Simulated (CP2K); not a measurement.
# PBE/DZVP-MOLOPT-SR-GTH (core potential) run of CHClFNSi (SMILES FC1=N[SiH]1Cl)

Aim: the vertical ionisation energy of CHClFNSi at PBE/DZVP-MOLOPT-SR-GTH (core potential), from 2 runs. 

The calculation is run with CP2K 2026.2.

## (1) Starting point

The species is CHClFNSi (6 atoms), meant as a singlet with charge 0. As SMILES, `FC1=N[SiH]1Cl`. The shape is that of a PBE0-D4/def2-TZVP optimisation.

Bond lengths: F1–C2 1.310 Å, C2–N3 1.270 Å, C2–Si4 1.756 Å, N3–Si4 1.774 Å, Si4–Cl5 2.023 Å, Si4–H6 1.469 Å. Angles: F1–C2–N3 128.1°, F1–C2–Si4 162.2°, N3–C2–Si4 69.7°, C2–N3–Si4 68.1°, C2–Si4–N3 42.2°, C2–Si4–Cl5 123.2°, N3–Si4–Cl5 119.8°, C2–Si4–H6 125.2°, N3–Si4–H6 120.9°, Cl5–Si4–H6 109.4°.

## (2) The energy at PBE/DZVP-MOLOPT-SR-GTH (core potential)

Input file molecule.xyz:

```xyz
6

F      0.158300    -2.281300    -0.638700
C      0.216600    -1.043700    -0.212100
N      1.240300    -0.391700     0.161000
Si    -0.233900     0.593200     0.234800
Cl    -0.525700     2.070200    -1.116500
H     -0.813600     0.989400     1.525400
```

Input file mol.inp:

```
&FORCE_EVAL
 METHOD Quickstep
 &DFT
  BASIS_SET_FILE_NAME BASIS_MOLOPT
  POTENTIAL_FILE_NAME GTH_POTENTIALS
  CHARGE 0
  MULTIPLICITY 1
  &QS
   METHOD GPW
   EPS_DEFAULT 1.0E-10
  &END QS
  &MGRID
   CUTOFF 400
   REL_CUTOFF 50
   NGRIDS 4
  &END MGRID
  &POISSON
   PERIODIC NONE
   POISSON_SOLVER MULTIPOLE
  &END POISSON
  &SCF
   SCF_GUESS ATOMIC
   EPS_SCF 1.0E-06
   MAX_SCF 80
   ADDED_MOS 5
   &DIAGONALIZATION
    ALGORITHM STANDARD
   &END DIAGONALIZATION
   &MIXING
    METHOD BROYDEN_MIXING
    ALPHA 0.2
    NBUFFER 4
   &END MIXING
  &END SCF
  &XC
   &XC_FUNCTIONAL PBE
   &END XC_FUNCTIONAL
  &END XC
  &PRINT
   &MOMENTS
    PERIODIC F
    REFERENCE COM
    MAX_MOMENT 1
   &END MOMENTS
   &MO ON
    ENERGIES T
    OCCUPATION_NUMBERS T
    NDIGITS 6
    &EACH
     QS_SCF 0
    &END EACH
    ADD_LAST NUMERIC
   &END MO
   &HIRSHFELD OFF
   &END HIRSHFELD
  &END PRINT
 &END DFT
 &SUBSYS
  &CELL
   ABC [angstrom] 9.1 11.4 9.6
   PERIODIC NONE
  &END CELL
  &TOPOLOGY
   COORD_FILE_NAME molecule.xyz
   COORD_FILE_FORMAT XYZ
   &CENTER_COORDINATES
   &END CENTER_COORDINATES
  &END TOPOLOGY
  &KIND F
   BASIS_SET DZVP-MOLOPT-SR-GTH-q7
   POTENTIAL GTH-PBE-q7
  &END KIND
  &KIND C
   BASIS_SET DZVP-MOLOPT-SR-GTH-q4
   POTENTIAL GTH-PBE-q4
  &END KIND
  &KIND N
   BASIS_SET DZVP-MOLOPT-SR-GTH-q5
   POTENTIAL GTH-PBE-q5
  &END KIND
  &KIND Si
   BASIS_SET DZVP-MOLOPT-SR-GTH-q4
   POTENTIAL GTH-PBE-q4
  &END KIND
  &KIND Cl
   BASIS_SET DZVP-MOLOPT-SR-GTH-q7
   POTENTIAL GTH-PBE-q7
  &END KIND
  &KIND H
   BASIS_SET DZVP-MOLOPT-SR-GTH-q1
   POTENTIAL GTH-PBE-q1
  &END KIND
 &END SUBSYS
&END FORCE_EVAL

&GLOBAL
 PROJECT mol
 RUN_TYPE ENERGY
 PRINT_LEVEL MEDIUM
&END GLOBAL
```

Started as:

```
OMP_NUM_THREADS=1 cp2k.psmp -i mol.inp > mol.out 2>&1
```

Standard output:

```text
CP2K| version string:                                       CP2K version 2026.2
 CP2K| Input file name                                                   mol.inp

 GLOBAL| Basis set file name                                        BASIS_MOLOPT
 GLOBAL| Potential file name                                      GTH_POTENTIALS
 GLOBAL| Coordinate file name                                       molecule.xyz
 GLOBAL| Method name                                                        CP2K
 GLOBAL| Project name                                                        mol
 GLOBAL| Run type                                                         ENERGY
 GLOBAL| FFT library                                                       FFTW3
 GLOBAL| Diagonalization library                                       ScaLAPACK
 GLOBAL| Global print level                                               MEDIUM
 GLOBAL| Total number of message passing processes                             1
 GLOBAL| Number of threads for this process                                    1
 GLOBAL| CPU model name                                                  UNKNOWN

 CELL| Volume [angstrom^3]:                                           995.904000
 CELL| Vector a [angstrom]:       9.100     0.000     0.000   |a| =     9.100000
 CELL| Vector b [angstrom]:       0.000    11.400     0.000   |b| =    11.400000
 CELL| Vector c [angstrom]:       0.000     0.000     9.600   |c| =     9.600000
 CELL| Angle (b,c), alpha [degree]:                                    90.000000
 CELL| Angle (a,c), beta  [degree]:                                    90.000000
 CELL| Angle (a,b), gamma [degree]:                                    90.000000
 CELL| Numerically orthorhombic:                                             YES
 CELL| Periodicity                                                          NONE

 GENERATE|  Preliminary Number of Bonds generated:                             0
 GENERATE|  Achieved consistency in connectivity generation.

 PW_GRID| Information for grid number                                          1
 PW_GRID| Cutoff [a.u.]                                                     24.5
 PW_GRID| spherical cutoff:                                                   NO
 PW_GRID|   Bounds   1              0      49                Points:          50
 PW_GRID|   Bounds   2              0      49                Points:          50
 PW_GRID|   Bounds   3              0      49                Points:          50
 PW_GRID| Volume element (a.u.^3)  0.5377E-01     Volume (a.u.^3)      6720.6934
 PW_GRID| Grid span                                                    HALFSPACE

 DFT| Spin restricted Kohn-Sham (RKS) calculation                            RKS
 DFT| Multiplicity                                                             1
 DFT| Number of spin states                                                    1
 DFT| Charge                                                                   0
 DFT| Self-interaction correction (SIC)                                       NO
 DFT| Cutoffs: density                                              1.000000E-10
 DFT|          gradient                                             1.000000E-10
 DFT|          tau                                                  1.000000E-10
 DFT|          cutoff_smoothing_range                               0.000000E+00
 DFT| XC density smoothing                                                  NONE
 DFT| XC derivatives                                                          PW

 FUNCTIONAL| PBE:

 QS| Method:                                                                 GPW
 QS| Density plane wave grid type                        NON-SPHERICAL FULLSPACE
 QS| Number of grid levels:                                                    4
 QS| Density cutoff [a.u.]:                                                200.0
 QS| Multi grid cutoff [a.u.]: 1) grid level                               200.0
 QS|                           2) grid level                                66.7
 QS|                           3) grid level                                22.2
 QS|                           4) grid level                                 7.4
 QS| Grid level progression factor:                                          3.0
 QS| Relative density cutoff [a.u.]:                                        25.0
 QS| Interaction thresholds: eps_pgf_orb:                                1.0E-05
 QS|                         eps_filter_matrix:                          0.0E+00
 QS|                         eps_core_charge:                            1.0E-12
 QS|                         eps_rho_gspace:                             1.0E-10
 QS|                         eps_rho_rspace:                             1.0E-10
 QS|                         eps_gvg_rspace:                             1.0E-05
 QS|                         eps_ppl:                                    1.0E-02
 QS|                         eps_ppnl:                                   1.0E-07

 ATOMIC KIND INFORMATION

  1. Atomic kind: F                                     Number of atoms:       1

     Orbital Basis Set                                     DZVP-MOLOPT-SR-GTH-q7

       Number of orbital shell sets:                                           1
       Number of orbital shells:                                               5
       Number of primitive Cartesian functions:                                5
[... 187 lines left out ...]
  Step     Update method      Time    Convergence         Total energy    Change
[... 1 line left out ...]
  Decoupling Energy:                                               0.0000555009
[... 1 line left out ...]
  Decoupling Energy:                                               0.0000930077
[... 1 line left out ...]
  Decoupling Energy:                                               0.0001603167
[... 1 line left out ...]
  Decoupling Energy:                                               0.0002073721
[... 1 line left out ...]
  Decoupling Energy:                                               0.0002389187
[... 1 line left out ...]
  Decoupling Energy:                                               0.0002698698
[... 1 line left out ...]
  Decoupling Energy:                                               0.0002849792
[... 1 line left out ...]
  Decoupling Energy:                                               0.0003014818
[... 1 line left out ...]
  Decoupling Energy:                                               0.0003183109
[... 1 line left out ...]
  Decoupling Energy:                                               0.0003279369
[... 1 line left out ...]
  Decoupling Energy:                                               0.0003388247
[... 1 line left out ...]
  Decoupling Energy:                                               0.0003404312
[... 1 line left out ...]
  Decoupling Energy:                                               0.0003409003
[... 1 line left out ...]
  Decoupling Energy:                                               0.0003410855
[... 1 line left out ...]
  Decoupling Energy:                                               0.0003411073
[... 1 line left out ...]
  Decoupling Energy:                                               0.0003409482
[... 1 line left out ...]
  Decoupling Energy:                                               0.0003408063
[... 1 line left out ...]
  Decoupling Energy:                                               0.0003408629
[... 1 line left out ...]
  Decoupling Energy:                                               0.0003409900
[... 1 line left out ...]
  Decoupling Energy:                                               0.0003412006
[... 1 line left out ...]
  Decoupling Energy:                                               0.0003413254
[... 1 line left out ...]
  Decoupling Energy:                                               0.0003414215
[... 1 line left out ...]
  Decoupling Energy:                                               0.0003415014
[... 1 line left out ...]
  Decoupling Energy:                                               0.0003415446
[... 1 line left out ...]
  Decoupling Energy:                                               0.0003415474
[... 1 line left out ...]
  Decoupling Energy:                                               0.0003415398
[... 1 line left out ...]
  Decoupling Energy:                                               0.0003415381
[... 1 line left out ...]
  Decoupling Energy:                                               0.0003415390
[... 2 lines left out ...]
  *** SCF run converged in    28 steps ***

  Electronic density on regular grids:        -28.0000000664       -0.0000000664
  Core density on regular grids:               27.9999999980       -0.0000000020
  Total charge density on r-space grids:       -0.0000000684
  Total charge density g-space grids:          -0.0000000684

  Overlap energy of the core charge distribution:               0.00000049765773
  Self energy of the core charge distribution:               -147.88029367324978
  Core Hamiltonian energy:                                     40.02635322056381
  Hartree energy:                                              61.88369153889507
  Exchange-correlation energy:                                -13.37090468712867

  Total energy:                                               -59.34115310326183

 MO| EIGENVALUES AND OCCUPATION NUMBERS
 MO|
 MO|  Index      Eigenvalue [a.u.]        Eigenvalue [eV]             Occupation
 MO|      1              -1.176216             -32.006477               2.000000
 MO|      2              -0.886926             -24.134496               2.000000
 MO|      3              -0.789384             -21.480237               2.000000
[... 15 lines of this table left out ...]
 MO|     19               0.090832               2.471672               0.000000
 MO| Sum:                                                              28.000000
 MO| E(Fermi):           -0.231305 a.u.         -6.294133 eV
 MO| Band gap:            0.163823 a.u.          4.457864 eV

 !-----------------------------------------------------------------------------!
                     Mulliken Population Analysis

 #  Atom  Element  Kind  Atomic population                           Net charge
       1     F        1          7.103393                             -0.103393
       2     C        2          3.839473                              0.160527
       3     N        3          5.228594                             -0.228594
       4     Si       4          3.793508                              0.206492
       5     Cl       5          7.095822                             -0.095822
       6     H        6          0.939209                              0.060791
 # Total charge                             28.000000                 -0.000000

 !-----------------------------------------------------------------------------!

 ELECTRIC/MAGNETIC MOMENTS
  Reference Point [Bohr]              8.14255343     11.48298011      7.92752528
  Charges
    Electronic=    -28.00000000    Core=    28.00000000    Total=     0.00000000
  Dipoles are based on the traditional operator.
  Dipole moment [Debye]
    X= -0.1790667E+01 Y=  0.1000905E+01 Z=  0.6723443E+00  Total=      2.1587835

 ENERGY| Total FORCE_EVAL ( QS ) energy [hartree]            -59.341153103261831

 MEMORY| Estimated peak process memory [MiB]                                1268

 -------------------------------------------------------------------------------
 ----                             MULTIGRID INFO                            ----
 -------------------------------------------------------------------------------
 count for grid        1:          32997          cutoff [a.u.]          200.00
 count for grid        2:          20841          cutoff [a.u.]           66.67
 count for grid        3:          12193          cutoff [a.u.]           22.22
 count for grid        4:           2496          cutoff [a.u.]            7.41
 total gridlevel count  :          68527

 -------------------------------------------------------------------------------
 -                                                                             -
 -                                T I M I N G                                  -
 -                                                                             -
 -------------------------------------------------------------------------------
 SUBROUTINE                       CALLS  ASD         SELF TIME        TOTAL TIME
                                MAXIMUM       AVERAGE  MAXIMUM  AVERAGE  MAXIMUM
 CP2K                                 1  1.0    0.145    0.145   36.809   36.809
 qs_energies                          1  2.0    0.000    0.000   36.084   36.084
 scf_env_do_scf                       1  3.0    0.000    0.000   35.554   35.554
 scf_env_do_scf_inner_loop           28  4.0    0.002    0.002   35.554   35.554
 qs_ks_update_qs_env                 28  5.0    0.000    0.000   27.584   27.584
 rebuild_ks_matrix                   28  6.0    0.000    0.000   27.582   27.582
 qs_ks_build_kohn_sham_matrix        28  7.0    0.003    0.003   27.582   27.582
 qs_vxc_create                       28  8.0    0.001    0.001   21.705   21.705
 xc_vxc_pw_create                    28  9.0    0.293    0.293   21.704   21.704
 fft_wrap_pw1pw2                    509 10.1    0.009    0.009   19.248   19.248
 fft_wrap_pw1pw2_200                338 11.4    0.134    0.134   18.675   18.675
 xc_rho_set_and_dset_create          28 10.0    0.194    0.194   13.165   13.165
 fft3d_s                            510 12.1   11.211   11.211   11.219   11.219
 xc_pw_derive                       168 11.0    0.002    0.002   10.832   10.832
 xc_functional_eval                  28 11.0    0.000    0.000    8.756    8.756
 -------------------------------------------------------------------------------

 -------------------------------------------------------------------------------
```

Run time: 37 s. Hardware: 1 thread of Arm Neoverse V2, shared host; peak memory 1.2 GiB.

[end of part 1 of 2]
